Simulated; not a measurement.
# The first electron to leave Mc¹⁰⁺

Aim: remove one electron from each of the outer sub-shells of Mc¹⁰⁺ ([Rn] 5f14 6d(3/2: 4, 5/2: 1)) in turn, let the ion relax, and find the cheapest removal. The parent's configuration is the lowest that an earlier search found at this level.

Method: Dirac Kohn-Sham, PBE, spin-unpolarised, spherical densities, finite nucleus. Code: a radial shooting solver on a logarithmic mesh, Libxc functionals.

## (1) The atom as given

* element: moscovium (Z = 115)
* charge: +10
* electrons: 105
* configuration: [Rn] 5f14 6d(3/2: 4, 5/2: 1)
* nuclear rms radius: 6.1036 fm

In the logs a row gives level, spin channel, occupation and eigenvalue; Etot, Ekin, Encl (electron-nucleus), Eh (Hartree) and Exc are energies, all in hartree; err is the last residual, it the number of iterations.

A shell typed twice in an input gives the lower j, then the higher j.

## (2) The parent, Mc¹⁰⁺

The parent was computed earlier with the same settings: E = -50954.134935 hartree. Its outer levels (eV):

```csv
level,occupation,energy (eV)
5d5/2,6,-456.69
6s1/2,2,-316.01
6p1/2,2,-272.66
5f5/2,6,-258.04
5f7/2,8,-249.98
6p3/2,4,-211.45
6d3/2,4,-156.21
6d5/2,1,-149.35
```

## (3) Remove 6d5/2: [Rn] 5f14 6d(3/2: 4, 5/2: 0)

The run's settings:

```text
Z 115
configuration [Rn] 5f14 6d4 6d0
relativity Dirac
functional pbe,pbe
spin unpolarised
j_filling energy
nucleus finite rms 6.1036 fm
c 137.035999084
```

What it wrote:

```text
1s1/2   1   2.0000       -7572.62600143
2s1/2   1   2.0000       -1564.33542543
2p1/2   1   2.0000       -1529.71613498
2p3/2   1   4.0000       -1064.88995541
3s1/2   1   2.0000        -426.40210078
3p1/2   1   2.0000        -408.35782831
3p3/2   1   4.0000        -295.43774739
3d3/2   1   4.0000        -266.12232993
3d5/2   1   6.0000        -247.52982525
4s1/2   1   2.0000        -127.90663335
4p1/2   1   2.0000        -118.81079686
4p3/2   1   4.0000         -86.34635377
4d3/2   1   4.0000         -71.99617963
4d5/2   1   6.0000         -66.91603384
4f5/2   1   6.0000         -48.12414210
4f7/2   1   8.0000         -46.61592968
5s1/2   1   2.0000         -38.62207784
5p1/2   1   2.0000         -34.45763524
5p3/2   1   4.0000         -24.96740045
5d3/2   1   4.0000         -18.84412944
5d5/2   1   6.0000         -17.52346084
5f5/2   1   6.0000         -10.21703763
5f7/2   1   8.0000          -9.91970811
6s1/2   1   2.0000         -12.32882834
6p1/2   1   2.0000         -10.72925764
6p3/2   1   4.0000          -8.44670584
6d3/2   1   4.0000          -6.38317107
6d5/2   1   0.0000          -6.11970758
Etot -50948.33196500978
Ekin 75126.23803397163
Encl -142656.46627454925
Eh 17318.758394853136
Exc -736.862119285298
err 1.6957985010724943e-08
it 14
```

E − E(parent) = 157.91 eV.

## (4) Remove 6d3/2: [Rn] 5f14 6d(3/2: 3, 5/2: 1)

Input: that of step 3 with these lines changed.

```diff
@@ -1,3 +1,3 @@
 Z 115
-configuration [Rn] 5f14 6d4 6d0
+configuration [Rn] 5f14 6d3 6d1
 relativity Dirac
```

What it wrote:

```text
1s1/2   1   2.0000       -7572.65511549
2s1/2   1   2.0000       -1564.36232140
2p1/2   1   2.0000       -1529.74393621
2p3/2   1   4.0000       -1064.91649021
3s1/2   1   2.0000        -426.42591586
3p1/2   1   2.0000        -408.38182037
3p3/2   1   4.0000        -295.46137977
3d3/2   1   4.0000        -266.14604644
3d5/2   1   6.0000        -247.55338048
4s1/2   1   2.0000        -127.92952965
4p1/2   1   2.0000        -118.83373271
4p3/2   1   4.0000         -86.36909864
4d3/2   1   4.0000         -72.01893020
4d5/2   1   6.0000         -66.93870988
4f5/2   1   6.0000         -48.14676448
4f7/2   1   8.0000         -46.63852907
5s1/2   1   2.0000         -38.64399686
5p1/2   1   2.0000         -34.47956257
5p3/2   1   4.0000         -24.98918981
5d3/2   1   4.0000         -18.86576697
5d5/2   1   6.0000         -17.54498321
5f5/2   1   6.0000         -10.23781235
5f7/2   1   8.0000          -9.94035352
6s1/2   1   2.0000         -12.34715601
6p1/2   1   2.0000         -10.74686018
6p3/2   1   4.0000          -8.46115125
6d3/2   1   3.0000          -6.39535295
6d5/2   1   1.0000          -6.13117739
Etot -50948.0681453349
Ekin 75125.44788791651
Encl -142653.15592782223
Eh 17316.457796355422
Exc -736.8179017846023
err 1.6375179768848736e-08
it 14
```

E − E(parent) = 165.09 eV.

## (5) Remove 6p3/2: [Hg] 5f14 6p(1/2: 2, 3/2: 3) 6d(3/2: 4, 5/2: 1)

Input: that of step 4 with these lines changed.

```diff
@@ -1,3 +1,3 @@
 Z 115
-configuration [Rn] 5f14 6d3 6d1
+configuration [Hg] 5f14 6p2 6p3 6d4 6d1
 relativity Dirac
```

What it wrote:

```text
1s1/2   1   2.0000       -7572.75191270
2s1/2   1   2.0000       -1564.44001727
2p1/2   1   2.0000       -1529.82627155
2p3/2   1   4.0000       -1064.99279599
3s1/2   1   2.0000        -426.49981991
3p1/2   1   2.0000        -408.45616308
3p3/2   1   4.0000        -295.53537259
3d3/2   1   4.0000        -266.21886094
3d5/2   1   6.0000        -247.62620382
4s1/2   1   2.0000        -128.00375903
4p1/2   1   2.0000        -118.90808190
4p3/2   1   4.0000         -86.44321045
4d3/2   1   4.0000         -72.09280184
4d5/2   1   6.0000         -67.01250835
4f5/2   1   6.0000         -48.22058996
4f7/2   1   8.0000         -46.71235597
5s1/2   1   2.0000         -38.71636120
5p1/2   1   2.0000         -34.55191899
5p3/2   1   4.0000         -25.06048323
5d3/2   1   4.0000         -18.93623315
5d5/2   1   6.0000         -17.61483022
5f5/2   1   6.0000         -10.30455519
5f7/2   1   8.0000         -10.00653529
6s1/2   1   2.0000         -12.40348203
6p1/2   1   2.0000         -10.80055972
6p3/2   1   3.0000          -8.50390360
6d3/2   1   4.0000          -6.43081054
6d5/2   1   1.0000          -6.16439407
Etot -50945.99868808098
Ekin 75123.21389089798
Encl -142641.7219713871
Eh 17309.16912590616
Exc -736.6597334980258
err 1.6288374025569582e-08
it 14
```

E − E(parent) = 221.40 eV.

## (6) Remove 5f7/2: [Rn] 5f(5/2: 6, 7/2: 7) 6d(3/2: 4, 5/2: 1)

Input: that of step 5 with these lines changed.

```diff
@@ -1,3 +1,3 @@
 Z 115
-configuration [Hg] 5f14 6p2 6p3 6d4 6d1
+configuration [Rn] 5f6 5f7 6d4 6d1
 relativity Dirac
```

What it wrote:

```text
1s1/2   1   2.0000       -7573.01810435
2s1/2   1   2.0000       -1564.74942786
2p1/2   1   2.0000       -1530.12290503
2p3/2   1   4.0000       -1065.30819937
3s1/2   1   2.0000        -426.85514530
3p1/2   1   2.0000        -408.80796201
3p3/2   1   4.0000        -295.89188522
3d3/2   1   4.0000        -266.57391842
3d5/2   1   6.0000        -247.98331748
4s1/2   1   2.0000        -128.34556843
4p1/2   1   2.0000        -119.25026522
4p3/2   1   4.0000         -86.77808598
4d3/2   1   4.0000         -72.42927125
4d5/2   1   6.0000         -67.34742486
4f5/2   1   6.0000         -48.56354982
4f7/2   1   8.0000         -47.05432684
5s1/2   1   2.0000         -39.02312592
5p1/2   1   2.0000         -34.85653255
5p3/2   1   4.0000         -25.33615242
5d3/2   1   4.0000         -19.20119525
5d5/2   1   6.0000         -17.86998841
5f5/2   1   6.0000         -10.53360192
5f7/2   1   7.0000         -10.23022820
6s1/2   1   2.0000         -12.54833954
6p1/2   1   2.0000         -10.93309005
6p3/2   1   4.0000          -8.59286402
6d3/2   1   4.0000          -6.49642617
6d5/2   1   1.0000          -6.22376535
Etot -50944.4289232152
Ekin 75124.46099878156
Encl -142612.3686937832
Eh 17279.565439631904
Exc -736.0866678454554
err 1.5450549980303026e-08
it 14
```

E − E(parent) = 264.11 eV.

## (7) Summary of results

```csv
case,final configuration,Δ-SCF (eV),−ε of the level emptied (eV)
remove 6d5/2,"[Rn] 5f14 6d(3/2: 4, 5/2: 0)",157.91,149.35
remove 6d3/2,"[Rn] 5f14 6d(3/2: 3, 5/2: 1)",165.09,156.21
remove 6p3/2,"[Hg] 5f14 6p(1/2: 2, 3/2: 3) 6d(3/2: 4, 5/2: 1)",221.40,211.45
remove 5f7/2,"[Rn] 5f(5/2: 6, 7/2: 7) 6d(3/2: 4, 5/2: 1)",264.11,249.98
```

In words: Removal from 6d5/2 costs least (157.91 eV), ahead of 6d3/2 (165.09 eV). 6d5/2 is also the highest occupied level of the parent.

Cost: 5 timed runs behind this took 0.26 s of wall time each, on one thread (processor not recorded).
